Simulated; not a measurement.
# Ga4Sb3As: properties of a relaxed candidate

The task, for Ga4Sb3As: compute bands, density of states and charges, tighten the relaxation and compute its phonons.

Method: DFT PBE, scalar-relativistic, plane waves, PAW.

1 further run of the same task is left out (set aside as unsound or not needed).

## 1. The system as given

The structure is orthorhombic, space group Pmm2 (No. 25). The conventional cell has a = 4.314 Å, b = 8.629 Å, c = 6.093 Å, α = 90.00°, β = 90.00°, γ = 90.00°. Around Ga (site symmetry m) lie 1 As at 2.51 Å and 3 Sb at 2.67 to 2.71 Å. Around Ga (site symmetry mm2) lie 4 Sb at 2.66 to 2.67 Å. Ga (site symmetry mm2) is surrounded by 2 As at 2.56 Å and 2 Sb at 2.68 Å. Around Sb (site symmetry m) lie 4 Ga at 2.66 to 2.68 Å. Sb (site symmetry mm2) has 4 Ga at 2.67 to 2.71 Å as nearest neighbours. Around As (site symmetry mm2) lie 4 Ga at 2.51 to 2.56 Å.

Structure file:

```
Ga Sb As
1.0
     4.31386    0.00000    0.00000
     0.00000    8.62890    0.00000
     0.00000    0.00000    6.09263
Ga Sb As
4 3 1
Cartesian
  0.0000 6.5886 0.0521
  2.1569 4.3145 3.0948
  0.0000 2.0403 0.0521
  2.1569 0.0000 2.8998
  2.1569 6.5346 4.5685
  0.0000 4.3145 1.5223
  2.1569 2.0943 4.5685
  0.0000 0.0000 1.5199
```

The cell was relaxed beforehand at this level, from a generated guess; it needn't be the stable form of this composition. At a tolerance of 0.05 Å it has space group Pmm2 (No. 25); it has 28.35 Å³/atom, an uncorrected energy of -0.20 eV/atom over the elements.

## 2. Electronic structure at the relaxed geometry

input.yaml reads:

```yaml
crystal:
  lattice:
    - [4.3138581058, 0.0, 0.0]
    - [0.0, 8.6289020512, 0.0]
    - [0.0, 0.0, 6.0926323212]
  atoms:
    - { symbol: Ga, position: [0.0, 0.763555354, 0.0085448274] }
    - { symbol: Ga, position: [0.5, 0.5, 0.5079637039] }
    - { symbol: Ga, position: [0.0, 0.236444646, 0.0085448274] }
    - { symbol: Ga, position: [0.5, 0.0, 0.4759492068] }
    - { symbol: Sb, position: [0.5, 0.757289194, 0.74983581] }
    - { symbol: Sb, position: [0.0, 0.5, 0.2498650565] }
    - { symbol: Sb, position: [0.5, 0.242710806, 0.74983581] }
    - { symbol: As, position: [0.0, 0.0, 0.249460758] }
basis:
  ecutwfc: 420
kpoints:
  mp_grid: { grid: [10, 6, 6] }
  band_path:
    path:
      - [[0.0, 0.0, 0.0], [0.5, 0.0, 0.0], [0.5, 0.5, 0.0], [0.0, 0.5, 0.0], [0.0, 0.0, 0.0], [0.0, 0.0, 0.5], [0.5, 0.0, 0.5], [0.5, 0.5, 0.5], [0.0, 0.5, 0.5], [0.0, 0.0, 0.5]]
      - [[0.5, 0.0, 0.0], [0.5, 0.0, 0.5]]
      - [[0.0, 0.5, 0.0], [0.0, 0.5, 0.5]]
      - [[0.5, 0.5, 0.0], [0.5, 0.5, 0.5]]
    npoints: 14
hamiltonian:
  xc: pbe
scf:
  occupations: { method: gaussian, width: 0.1 }
  n_extra_bands: 20
output:
  forces: true
  stress: true
  eigenvalues: true
  populations: true
  dos: { projected: true, de: 0.02, nscf_kmesh: { grid: [12, 8, 8] } }
  bader: true
  write_density: true
  write_potential: true
  elf: true
  volumetric_format: npy
```

Started as:

```
$ dft run input.yaml --threads 1 --pin off --max-ram 2560MiB --backend cpu --events-out ev --progress --plain --runs-dir out
```

Output:

```text
Warning: RAYON_NUM_THREADS=1 ignored (pool sized by the plan → 1); use --threads N
scf.n_extra_bands = 20 over 56 filled bands (N_el = 112.0): the run solves 76 bands
Engine: dft, x86_64-unknown-linux-gnu
Pseudopotentials: kind: paw
Pseudopotential: Ga, paw, valence charge 13, recommended cutoff 420 eV (normal), Ga.paw
Pseudopotential: Sb, paw, valence charge 15, recommended cutoff 420 eV (normal), Sb.paw
Pseudopotential: As, paw, valence charge 15, recommended cutoff 420 eV (normal), As.paw
Functional definition: PBE
  parameter kappa = 0.804
  parameter beta = 0.06672455060314922
  exchange = pbe_x(kappa = kappa, mu = beta*pi^2/3)
  correlation = pbe_c(beta = beta)
Crystal: 8 atoms, lattice volume = 226.791 Å³
Basis set: ecut = 420 eV, 4407 PW (Γ), exchange–correlation on 60×120×90 points (8 copies of the dense FFT grid, shifted against one another)
Bands: 76, of which v1, the nominal top of the filled ones, is band 56 counted from 1 (55 counted from 0)
Symmetry: 4 space group operations
Space group: Pmm2 (ITA 25), of the structure as read, at distance tolerance 6.1e-5 Å
k-points: 96 of 360 (time reversal used)
Non-local potential: Ga, projectors of the file, l = 0: 2, l = 1: 2, l = 2: 3, l = 3: 1
Non-local potential: Sb, projectors of the file, l = 0: 2, l = 1: 2, l = 2: 2, l = 3: 2
Non-local potential: As, projectors of the file, l = 0: 2, l = 1: 2, l = 2: 3, l = 3: 1
PAW form: soft (Blöchl's): semilocal exchange-correlation on the pseudo side does not see the compensation charge
PAW one-centre angular grid: Ga, 590 points (default); XC on 64 Gauss nodes
PAW one-centre angular grid: Sb, 590 points (default); XC on 64 Gauss nodes
PAW one-centre angular grid: As, 590 points (default); XC on 64 Gauss nodes
Initial density: superposition of atomic densities (neutral atoms: chi_scale 0, normalization atom), corrected by the library's trained network
Initial wavefunctions: pseudopotential atomic-orbital guess
Functional: x = pbe(κ = 0.804, μ = 0.2195149727645171), c = pbe(β = 0.06672455060314922)
SCF iter   1: F=—  HF=-39443.258718 eV  |F-HF|=—  |Δ(HF+E_count)|=         —  Δρ=1.60e-3  dr2=1.20e-2  ethr=1.77e-3  ⟨swp⟩=6.0  Hψ=28397  notcnv=0  defer=191
preconditioner: auto → Resta (q_TF=auto, 2.426 Å⁻¹)  ε∞=2.9  [insulator: Δε(μ)=0.114 eV  Ē_g=15.340 eV  σ=0.100 eV  W_gap=0.55  n_scr=56 (ndim 8)  ℏωp=20.9 eV  f_vac=0.101  D(μ)=0.16/eV (n_scr^D=0)  ε∞_Penn≈2.9]
SCF iter   2: F=—  HF=-39443.252035 eV  |F-HF|=—  |Δ(HF+E_count)|=   6.68e-3  Δρ=9.39e-4  dr2=3.09e-3  ethr=1.07e-5  ⟨swp⟩=2.1  Hψ=12073  notcnv=0  defer=290
SCF iter   3: F=—  HF=-39443.251617 eV  |F-HF|=—  |Δ(HF+E_count)|=   4.18e-4  Δρ=4.15e-4  dr2=7.65e-4  ethr=2.76e-6  ⟨swp⟩=2.0  Hψ=9378  notcnv=0  defer=290
SCF iter   4: F=—  HF=-39443.251724 eV  |F-HF|=—  |Δ(HF+E_count)|=   1.07e-4  Δρ=1.42e-4  dr2=1.12e-4  ethr=6.83e-7  ⟨swp⟩=2.0  Hψ=8922  notcnv=0  defer=290
SCF iter   5: F=—  HF=-39443.251751 eV  |F-HF|=—  |Δ(HF+E_count)|=   2.76e-5  Δρ=7.82e-5  dr2=1.79e-5  ethr=9.96e-8  ⟨swp⟩=2.0  Hψ=9166  notcnv=0  defer=290
SCF iter   6: F=—  HF=-39443.251731 eV  |F-HF|=—  |Δ(HF+E_count)|=   2.00e-5  Δρ=2.43e-5  dr2=2.23e-6  ethr=1.60e-8  ⟨swp⟩=2.0  Hψ=10066  notcnv=0  defer=290
SCF iter   7: F=—  HF=-39443.251733 eV  |F-HF|=—  |Δ(HF+E_count)|=   1.85e-6  Δρ=9.06e-6  dr2=2.87e-7  ethr=1.99e-9  ⟨swp⟩=2.0  Hψ=11306  notcnv=0  defer=290
SCF iter   8: F=-39443.251734 eV  HF=-39443.251734 eV  |F-HF|=1.55e-8  |Δ(HF+E_count)|=   4.82e-7  Δρ=3.44e-6  dr2=2.13e-8  ethr=8.93e-11  ⟨swp⟩=16.1  Hψ=58766  notcnv=0
SCF 1 converged in 8 iterations: F = -39443.251734 eV  dr2 = 2.13e-8
NSCF: frozen V_eff on 172 k-points
NSCF: frozen V_eff on 175 k-points
SCF converged after 8 iterations
Free energy (F): -39443.251734 eV
Harris-Foulkes:  -39443.251734 eV  (|F-HF|=1.55e-8)
Internal energy: -39443.250962 eV  (E = F + TS)
E sigma→0 (E₀):  -39443.251348 eV
Entropy (-TS):   -0.000771 eV (-0.096 meV/atom)
Fermi energy:    7.335872 eV
--- Per-component energies (eV) ---
  E_band       = -1152.602182
  E_kinetic    = 1183.956044
  E_local      = -15979.716627  (includes V_loc(G=0)·N_el)
  E_nonlocal   = 2115.242607
  E_hartree    = 7512.182283
  E_xc         = -768.286131
  E_vxc        = -596.417478  (∫ρ·V_xc dr)
  E_paw        = -23518.448072  (= ΣΔE_a)
  E_vpaw       = -2900.027096  (= ΣTr[D̂ρ^β])
  E_aug_tail   = -0.000464  (compensation charges beyond the density's cutoff)
  E_ewald      = -9988.180602
  E_smearing   = -0.000771  (= −TS)
  E_closure    = -0.000000  (closes the sum)
  Σ components = -39443.251734   (vs F -39443.251734, Δ=0.00e0)
--- Forces (eV/Å), atoms counted from 1 ---
  atom   1  Ga    -0.00000000    -0.00040204    -0.00009943
  atom   2  Ga     0.00000000     0.00000000    -0.00004818
  atom   3  Ga    -0.00000000     0.00040204    -0.00009943
  atom   4  Ga    -0.00000000    -0.00000000     0.00012332
  atom   5  Sb     0.00000000     0.00065877     0.00000613
  atom   6  Sb     0.00000000     0.00000000     0.00029625
  atom   7  Sb     0.00000000    -0.00065877     0.00000613
  atom   8  As     0.00000000    -0.00000000    -0.00017946
  max |Σ_I F_I| component: 5.33e-6 eV/Å
--- Stress (GPa, compression-positive) ---
        0.001570       0.000000       0.000000
        0.000000       0.004419      -0.000000
        0.000000      -0.000000       0.000792
  P = ⅓ Tr σ = 0.0023 GPa (0.023 kbar)
--- Band table (eV; the first three rows and the last of 96) ---
  k-point 0: bands = ["-28.2248", "-28.2197", "-28.2170", "-28.2159", "-28.2093", "-21.3799", "-21.3767", "-21.3750", "-21.3619", "-21.3616", "-21.3608", "-21.3601", "-21.3589", "-21.3582", "-21.3580", "-21.3564", "-21.3452", "-21.3437", "-21.3412", "-21.3401", "-7.7478", "-7.7235", "-7.7041", "-7.6776", "-7.6657", "-7.6640", "-7.6607", "-7.6456", "-7.6328", "-7.6324", "-7.6318", "-7.6044", "-7.5997", "-7.5983", "-7.5947", "-7.5844", "-7.5716", "-7.5616", "-7.5341", "-7.5329", "-4.4506", "-3.0954", "-2.5124", "-1.8046", "0.6406", "1.7826", "1.8334", "4.1770", "4.2067", "4.6922", "4.7881", "5.9104", "6.2956", "6.9255", "7.2008", "7.2358", "7.3052", "8.2884", "8.5974", "9.2155", "9.5215", "10.2389", "10.2439", "10.2657", "11.8583", "12.0031", "12.0041", "12.0330", "12.4293", "12.4460", "13.3609", "14.6098", "14.6252", "15.6607", "15.9144", "16.1003"]
  k-point 1: bands = ["-28.2248", "-28.2197", "-28.2170", "-28.2159", "-28.2093", "-21.3799", "-21.3767", "-21.3749", "-21.3620", "-21.3618", "-21.3607", "-21.3601", "-21.3590", "-21.3581", "-21.3580", "-21.3563", "-21.3452", "-21.3436", "-21.3412", "-21.3401", "-7.7468", "-7.7236", "-7.7038", "-7.6781", "-7.6678", "-7.6645", "-7.6592", "-7.6453", "-7.6330", "-7.6320", "-7.6319", "-7.6043", "-7.5998", "-7.5982", "-7.5947", "-7.5853", "-7.5721", "-7.5617", "-7.5340", "-7.5329", "-4.3802", "-3.0873", "-2.4831", "-2.0750", "1.0601", "1.5635", "1.5719", "4.5960", "4.6155", "4.7824", "4.9088", "5.7331", "5.9207", "6.3153", "6.9266", "7.0021", "8.0968", "8.4427", "8.7503", "9.1028", "9.2672", "9.9928", "10.6772", "10.6899", "11.2891", "11.3495", "11.7220", "11.7518", "13.3527", "13.4964", "13.9685", "14.9803", "15.1240", "15.1799", "15.2480", "15.3023"]
  k-point 2: bands = ["-28.2248", "-28.2197", "-28.2170", "-28.2159", "-28.2093", "-21.3799", "-21.3766", "-21.3748", "-21.3622", "-21.3621", "-21.3606", "-21.3601", "-21.3591", "-21.3582", "-21.3577", "-21.3563", "-21.3452", "-21.3436", "-21.3412", "-21.3401", "-7.7446", "-7.7238", "-7.7032", "-7.6798", "-7.6700", "-7.6654", "-7.6576", "-7.6446", "-7.6334", "-7.6321", "-7.6313", "-7.6040", "-7.6001", "-7.5980", "-7.5947", "-7.5871", "-7.5732", "-7.5618", "-7.5339", "-7.5327", "-4.2017", "-3.1057", "-2.5056", "-2.4210", "1.1717", "1.1996", "2.0153", "4.4276", "5.0277", "5.1169", "5.4913", "5.5697", "5.9250", "6.3310", "6.3558", "6.4524", "7.9819", "8.4086", "8.4811", "9.0553", "9.3957", "9.9287", "11.1261", "11.1839", "11.3057", "11.3695", "11.6639", "11.6679", "13.8217", "13.9773", "14.1109", "14.2235", "14.2861", "14.7948", "15.1633", "15.5943"]
  k-point 95: bands = ["-28.2244", "-28.2199", "-28.2171", "-28.2159", "-28.2093", "-21.3771", "-21.3765", "-21.3763", "-21.3634", "-21.3606", "-21.3598", "-21.3597", "-21.3593", "-21.3585", "-21.3554", "-21.3538", "-21.3430", "-21.3427", "-21.3419", "-21.3415", "-7.7559", "-7.7242", "-7.7012", "-7.6756", "-7.6713", "-7.6558", "-7.6548", "-7.6495", "-7.6492", "-7.6288", "-7.6230", "-7.6051", "-7.6015", "-7.5993", "-7.5989", "-7.5803", "-7.5693", "-7.5665", "-7.5374", "-7.5297", "-3.4901", "-2.0781", "-2.0029", "-1.9884", "0.9326", "0.9981", "1.1356", "1.1657", "4.0692", "4.2462", "4.3458", "4.4216", "5.3260", "5.4152", "5.5112", "5.5824", "9.4316", "9.4329", "9.5717", "9.7803", "10.6316", "10.8174", "10.8953", "11.1552", "12.5203", "12.5453", "12.6993", "13.0831", "13.5348", "13.7286", "13.8261", "13.8522", "14.6278", "14.7356", "14.7410", "14.7533"]
--- Löwdin populations: 8 sites ---
  site symbol       q [e]
     0     Ga     13.2009
     1     Ga     13.2980
     2     Ga     13.2009
     3     Ga     13.1093
     4     Sb     14.6776
     5     Sb     14.6770
     6     Sb     14.6776
     7     As     14.9965
  spilling = 0.001448 (of n_electrons = 112.000000)
--- Bader charges: 8 sites ---
  site symbol  charge [e]  shift [e]
     0     Ga      0.4081     0.0005
     1     Ga      0.3143     0.0006
     2     Ga      0.4081     0.0005
     3     Ga      0.4902     0.0005
     4     Sb     -0.3306     0.0006
     5     Sb     -0.3244     0.0005
     6     Sb     -0.3306     0.0006
     7     As     -0.6350     0.0004
  estimated error of the sums over rays = 4.9e-4 e
```

Run time: 6.6 min. Hardware: 1 thread of Intel Xeon Platinum 8488C (Sapphire Rapids), shared host; peak memory 2 GiB.

Per atom:

| atom | Löwdin electrons | Bader charge (e) | Bader volume (Å³) |
| --- | --- | --- | --- |
| Ga1 | 13.20 | +0.41 | 21.1 |
| Ga2 | 13.30 | +0.31 | 21.6 |
| Ga3 | 13.20 | +0.41 | 21.1 |
| Ga4 | 13.11 | +0.49 | 20.8 |
| Sb5 | 14.68 | -0.33 | 36.9 |
| Sb6 | 14.68 | -0.32 | 37.2 |
| Sb7 | 14.68 | -0.33 | 36.9 |
| As8 | 15.00 | -0.64 | 31.2 |

The Löwdin counts miss 0.16 of the 112 electrons, which the atomic orbitals do not span, so they are no charges.

bands.tsv at the labelled points (eV, zero at the Fermi level; the bands nearest the Fermi level):

| point | band 53 | band 54 | band 55 | band 56 | band 57 | band 58 | band 59 | band 60 |
| --- | --- | --- | --- | --- | --- | --- | --- | --- |
| Γ | -1.04 | -0.41 | -0.14 | -0.10 | -0.03 | 0.95 | 1.26 | 1.88 |
| X | -2.51 | -2.45 | -1.41 | -1.05 | 0.98 | 1.02 | 1.24 | 1.32 |
| S | -2.50 | -2.33 | -2.33 | -2.16 | 1.95 | 1.97 | 1.99 | 2.17 |
| Y | -1.44 | -1.32 | -0.53 | -0.14 | 0.88 | 1.64 | 1.65 | 1.70 |
| Γ | -1.04 | -0.41 | -0.14 | -0.10 | -0.03 | 0.95 | 1.26 | 1.88 |
| Z | -1.20 | -1.15 | -1.10 | -0.96 | 0.08 | 0.53 | 1.25 | 1.44 |
| U | -1.39 | -1.20 | -1.17 | -0.97 | 0.13 | 0.50 | 3.46 | 3.56 |
| R | -2.01 | -1.92 | -1.82 | -1.75 | 2.10 | 2.10 | 2.24 | 2.44 |
| T | -1.54 | -1.27 | -1.24 | -1.20 | 1.12 | 1.62 | 1.65 | 1.77 |
| Z | -1.20 | -1.15 | -1.10 | -0.96 | 0.08 | 0.53 | 1.25 | 1.44 |
| X | -2.51 | -2.45 | -1.41 | -1.05 | 0.98 | 1.02 | 1.24 | 1.32 |
| U | -1.39 | -1.20 | -1.17 | -0.97 | 0.13 | 0.50 | 3.46 | 3.56 |
| Y | -1.44 | -1.32 | -0.53 | -0.14 | 0.88 | 1.64 | 1.65 | 1.70 |
| T | -1.54 | -1.27 | -1.24 | -1.20 | 1.12 | 1.62 | 1.65 | 1.77 |
| S | -2.50 | -2.33 | -2.33 | -2.16 | 1.95 | 1.97 | 1.99 | 2.17 |
| R | -2.01 | -1.92 | -1.82 | -1.75 | 2.10 | 2.10 | 2.24 | 2.44 |

Counts of states by energy window (eV from the Fermi level), total and by projection:

| from | to | total | Ga 4s | Ga 4p | Sb 5s | Sb 5p | As 4p |
| --- | --- | --- | --- | --- | --- | --- | --- |
| -8 | -7 | 0.00 | 0.00 | 0.00 | 0.00 | 0.00 | 0.00 |
| -7 | -6 | 3.93 | 1.94 | 0.26 | 0.15 | 1.05 | 0.44 |
| -6 | -5 | 2.33 | 0.92 | 0.24 | 0.24 | 0.63 | 0.24 |
| -5 | -4 | 1.01 | 0.34 | 0.11 | 0.14 | 0.26 | 0.13 |
| -4 | -3 | 3.47 | 0.21 | 1.22 | 0.10 | 1.24 | 0.65 |
| -3 | -2 | 6.29 | 0.20 | 2.23 | 0.09 | 2.57 | 1.12 |
| -2 | -1 | 5.47 | 0.11 | 1.77 | 0.05 | 2.86 | 0.63 |
| -1 | 0 | 1.49 | 0.01 | 0.40 | 0.01 | 0.87 | 0.18 |
| 0 | 1 | 0.63 | 0.17 | 0.15 | 0.05 | 0.12 | 0.07 |
| 1 | 2 | 5.22 | 1.20 | 1.33 | 0.39 | 1.37 | 0.45 |
| 2 | 3 | 4.13 | 0.63 | 1.47 | 0.34 | 0.94 | 0.26 |
| 3 | 4 | 5.84 | 0.25 | 3.18 | 0.26 | 1.08 | 0.30 |
| 4 | 5 | 6.11 | 0.19 | 2.82 | 0.13 | 1.24 | 0.39 |
| 5 | 6 | 4.78 | 0.13 | 1.97 | 0.14 | 0.90 | 0.26 |

A further 88 or so states lie below the table's range.

Density in a lattice plane of the grid's cell (edges 8.63 and 6.09 Å, at 0.000 of the third edge), which holds Ga and Sb and As.

Ten even steps from '0' (0.01 e/Å³) to '9' (43.53 e/Å³):
```
000000100000000000100000
000000000000000000000000
000000000000000000000000
000000000000000000000000
000000000000000000000000
000000000000000000000000
000000000000000000000000
000000000000000000000000
000000000000000000000000
520000000001310000000002
520000000001310000000002
000000000000000000000000
000001200000000000210000
000006910000000001960000
```
Columns run along the first of these edges and rows up along the second, over one cell in 24 and 14 even steps from the bottom left corner. Atoms in the plane (fractional): Ga at (0.76, 0.01), Ga at (0.24, 0.01), Sb at (0.50, 0.25), As at (0.00, 0.25).

ELF in the same plane.

Values, 8 rows by 12 columns:
```
0.03 0.17 0.26 0.26 0.27 0.11 0.04 0.11 0.27 0.26 0.26 0.17
0.01 0.04 0.18 0.25 0.12 0.02 0.01 0.02 0.12 0.25 0.18 0.04
0.02 0.02 0.03 0.04 0.02 0.03 0.05 0.03 0.02 0.04 0.03 0.02
0.43 0.23 0.03 0.01 0.06 0.32 0.47 0.32 0.06 0.01 0.03 0.23
0.61 0.61 0.25 0.04 0.33 0.39 0.26 0.39 0.33 0.04 0.25 0.61
0.30 0.59 0.56 0.26 0.59 0.24 0.00 0.24 0.59 0.26 0.56 0.59
0.60 0.75 0.33 0.22 0.48 0.47 0.27 0.47 0.48 0.22 0.33 0.75
0.44 0.42 0.15 0.21 0.27 0.51 0.49 0.51 0.27 0.21 0.15 0.42
```
Columns run along the first of these edges and rows up along the second, over one cell in 12 and 8 even steps from the bottom left corner. Atoms in the plane (fractional): Ga at (0.76, 0.01), Ga at (0.24, 0.01), Sb at (0.50, 0.25), As at (0.00, 0.25).

Both are smooth fields of the valence electrons: close to the nuclei they are not physical.

The highest ELF values outside the cores: 0.78 on the As–Ga line, 1.2 Å from As; 0.72 on the Ga–Sb line, 1.3 Å from Ga; 0.71 on the Sb–Ga line, 1.3 Å from Sb.

(Part 1 of 3 ends here.)
